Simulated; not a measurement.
**An Al vacancy in wurtzite AlP, 95 atoms, charge −3**

Wanted: path and barrier of the jump (PBEsol and HSE06).

Program: an electronic-structure code, PAW, plane waves. These are calculated values, not measurements.

### 1 The system as built

95 atoms (47 Al, 48 P); a = 11.585 Å, b = 13.377 Å, c = 12.676 Å, α = 90.00°, β = 90.00°, γ = 90.00°. All atoms were shaken off their sites by about 0.02 Å along each axis. Defect site 1: (0.500, 0.417, 0.500).

The runs, in order: (2) PBEsol relaxation at the single k point (¼, ¼, ¼), on 1 × NVIDIA GB200 with 8 threads of Arm Neoverse-V2; (3) HSE06 single point at the single k point (¼, ¼, ¼), on 1 × NVIDIA GB200 with 8 threads of Arm Neoverse-V2; (4) PBEsol band at the single k point (¼, ¼, ¼), on 1 × NVIDIA GB200 with 8 threads of Arm Neoverse-V2; (5) HSE06 single point at the single k point (¼, ¼, ¼), on 1 × NVIDIA GB200 with 8 threads of Arm Neoverse-V2.

### 2 Relaxing the atoms with PBEsol

in.yaml

```yaml
crystal:
  lattice:
    - [11.585004, 0.000000, 0.000000]
    - [0.000000, 13.377212, 0.000000]
    - [0.000000, 0.000000, 12.675980]
  atoms:
    - { symbol: Al, position: [0.000160, 0.165794, 0.998434] }
    - { symbol: Al, position: [0.998789, 0.165891, 0.498502] }
    - { symbol: Al, position: [0.333158, 0.166704, 0.003051] }
    - { symbol: Al, position: [0.331427, 0.164382, 0.498481] }
    - { symbol: Al, position: [0.163070, 0.415684, 0.999357] }
    - { symbol: Al, position: [0.164657, 0.414285, 0.498947] }
    - { symbol: Al, position: [0.000804, 0.666186, 0.001017] }
    - { symbol: Al, position: [0.000556, 0.665471, 0.498128] }
    - { symbol: Al, position: [0.665613, 0.167426, 0.000023] }
    - { symbol: Al, position: [0.669932, 0.165020, 0.499578] }
    - { symbol: Al, position: [0.498755, 0.417055, 0.999514] }
    - { symbol: Al, position: [0.335205, 0.666205, 0.002052] }
    - { symbol: Al, position: [0.332674, 0.663769, 0.502189] }
    - { symbol: Al, position: [0.165629, 0.919766, 0.001501] }
    - { symbol: Al, position: [0.168748, 0.914667, 0.499505] }
    - { symbol: Al, position: [0.832162, 0.416018, 0.999974] }
    - { symbol: Al, position: [0.833009, 0.417009, 0.497360] }
    - { symbol: Al, position: [0.666474, 0.664772, 0.001720] }
    - { symbol: Al, position: [0.667474, 0.666263, 0.498655] }
    - { symbol: Al, position: [0.502414, 0.916122, 0.999701] }
    - { symbol: Al, position: [0.501567, 0.917584, 0.500686] }
    - { symbol: Al, position: [0.834416, 0.917819, 0.001176] }
    - { symbol: Al, position: [0.831007, 0.917873, 0.502568] }
    - { symbol: Al, position: [0.165476, 0.081395, 0.251042] }
    - { symbol: Al, position: [0.166598, 0.083133, 0.746874] }
    - { symbol: Al, position: [0.000702, 0.332664, 0.251107] }
    - { symbol: Al, position: [0.002176, 0.332282, 0.750506] }
    - { symbol: Al, position: [0.498111, 0.086298, 0.248760] }
    - { symbol: Al, position: [0.498714, 0.082606, 0.752625] }
    - { symbol: Al, position: [0.333733, 0.334083, 0.250794] }
    - { symbol: Al, position: [0.331150, 0.332463, 0.744895] }
    - { symbol: Al, position: [0.163466, 0.585609, 0.250682] }
    - { symbol: Al, position: [0.165860, 0.583572, 0.752013] }
    - { symbol: Al, position: [0.000178, 0.831552, 0.247461] }
    - { symbol: Al, position: [0.998503, 0.828604, 0.748734] }
    - { symbol: Al, position: [0.831456, 0.080365, 0.251076] }
    - { symbol: Al, position: [0.833650, 0.082687, 0.751636] }
    - { symbol: Al, position: [0.667731, 0.332714, 0.249227] }
    - { symbol: Al, position: [0.669528, 0.333169, 0.749507] }
    - { symbol: Al, position: [0.498663, 0.584348, 0.249912] }
    - { symbol: Al, position: [0.500264, 0.584912, 0.753499] }
    - { symbol: Al, position: [0.334865, 0.834147, 0.249050] }
    - { symbol: Al, position: [0.333393, 0.833060, 0.754192] }
    - { symbol: Al, position: [0.833880, 0.581115, 0.247784] }
    - { symbol: Al, position: [0.832757, 0.584207, 0.747806] }
    - { symbol: Al, position: [0.665408, 0.830840, 0.249733] }
    - { symbol: Al, position: [0.667171, 0.833230, 0.750171] }
    - { symbol: P, position: [0.000968, 0.164763, 0.188444] }
    - { symbol: P, position: [0.999159, 0.167640, 0.689047] }
    - { symbol: P, position: [0.334972, 0.165365, 0.187435] }
    - { symbol: P, position: [0.330692, 0.167326, 0.686807] }
    - { symbol: P, position: [0.169637, 0.416572, 0.188722] }
    - { symbol: P, position: [0.165958, 0.417764, 0.687039] }
    - { symbol: P, position: [0.002589, 0.668511, 0.189683] }
    - { symbol: P, position: [0.000335, 0.667602, 0.689975] }
    - { symbol: P, position: [0.668699, 0.165187, 0.185953] }
    - { symbol: P, position: [0.664836, 0.166129, 0.685501] }
    - { symbol: P, position: [0.502147, 0.417471, 0.186459] }
    - { symbol: P, position: [0.497770, 0.416582, 0.687568] }
    - { symbol: P, position: [0.331901, 0.669499, 0.187858] }
    - { symbol: P, position: [0.332751, 0.667376, 0.689824] }
    - { symbol: P, position: [0.165314, 0.919039, 0.189515] }
    - { symbol: P, position: [0.166014, 0.914191, 0.685299] }
    - { symbol: P, position: [0.832002, 0.419306, 0.186736] }
    - { symbol: P, position: [0.833243, 0.416645, 0.687590] }
    - { symbol: P, position: [0.667792, 0.669365, 0.190472] }
    - { symbol: P, position: [0.665858, 0.667593, 0.687246] }
    - { symbol: P, position: [0.497397, 0.913451, 0.188356] }
    - { symbol: P, position: [0.499171, 0.916746, 0.687348] }
    - { symbol: P, position: [0.832498, 0.915452, 0.187538] }
    - { symbol: P, position: [0.835326, 0.917965, 0.687503] }
    - { symbol: P, position: [0.166764, 0.083730, 0.439539] }
    - { symbol: P, position: [0.165336, 0.086293, 0.939373] }
    - { symbol: P, position: [0.001949, 0.334086, 0.436517] }
    - { symbol: P, position: [0.999437, 0.332518, 0.939218] }
    - { symbol: P, position: [0.495490, 0.082253, 0.435940] }
    - { symbol: P, position: [0.500898, 0.081703, 0.936613] }
    - { symbol: P, position: [0.331845, 0.332925, 0.438731] }
    - { symbol: P, position: [0.332684, 0.333422, 0.936252] }
    - { symbol: P, position: [0.168686, 0.583183, 0.435319] }
    - { symbol: P, position: [0.164983, 0.585085, 0.938378] }
    - { symbol: P, position: [0.996893, 0.832057, 0.439777] }
    - { symbol: P, position: [0.998891, 0.834092, 0.936500] }
    - { symbol: P, position: [0.831670, 0.084656, 0.437829] }
    - { symbol: P, position: [0.830888, 0.085451, 0.936284] }
    - { symbol: P, position: [0.668150, 0.334288, 0.439006] }
    - { symbol: P, position: [0.667526, 0.331517, 0.936962] }
    - { symbol: P, position: [0.499741, 0.581902, 0.438542] }
    - { symbol: P, position: [0.497604, 0.586206, 0.937409] }
    - { symbol: P, position: [0.331972, 0.833715, 0.436662] }
    - { symbol: P, position: [0.332041, 0.831568, 0.935888] }
    - { symbol: P, position: [0.832207, 0.585614, 0.440483] }
    - { symbol: P, position: [0.831855, 0.584063, 0.938945] }
    - { symbol: P, position: [0.663690, 0.835678, 0.437411] }
    - { symbol: P, position: [0.667219, 0.834377, 0.937847] }
  symmetry: { detect: false }
kpoints:
  mp_grid: { grid: [1, 1, 1], shift: [0.25, 0.25, 0.25] }
hamiltonian:
  xc: pbesol
total_charge: -3
scf:
  occupations: { method: fermi_dirac, width: 0.01 }
relax:
  f_tol: 0.03
  max_steps: 80
  escape_saddle: false
  adjacent_minimum: "off"
output:
  forces: true
  eigenvalues: true
  populations: true
  charged_corrections: { epsilon: 10 }
```

Command:

```console
dft run in.yaml --threads 8 --pin off --max-ram 118750MiB --runs-dir r --events-out ev --progress --plain --backend cuda --devices 0, --max-vram 170GiB
```

Further steps of the session: Single point with HSE06; Elastic band between the two sites; HSE06 single point.

Before running it: what results should come out? Wanted: for each run, top filled to lowest empty.

**Answer**, as computed:

| level | time | top filled to lowest empty (eV) |
| --- | --- | --- |
| PBEsol, relaxation | 3.6 s (GPU) | 1.41 |
| HSE06 | 25 s (GPU) | 2.16 |
| HSE06, at the band's top | 26 s (GPU) | 1.50 |

```
                   quantity                             value
                 relaxation  4 recorded steps, 1.61 eV gained
              largest shift                      0.24 Å (P86)
barrier forwards, backwards                     1.53, 1.53 eV
                       jump                      Al by 3.65 Å
            band iterations                                15
    top less start by HSE06                           1.75 eV
```

Relaxation gains 1.61 eV, with shifts up to 0.24 Å (P86). The PBEsol barrier is 1.53 eV forwards and 1.53 eV back, about 59 times kT at 300 K, without charge corrections. The cell's size and k points aren't converged for it. The top is a first-order saddle. On the same two geometries HSE06 gives 1.75 eV. At the same k points, PBEsol gives a spacing 0.75 eV smaller than the 2.16 eV of HSE06. In a defect cell this spacing can involve defect levels, so it need not be the gap.
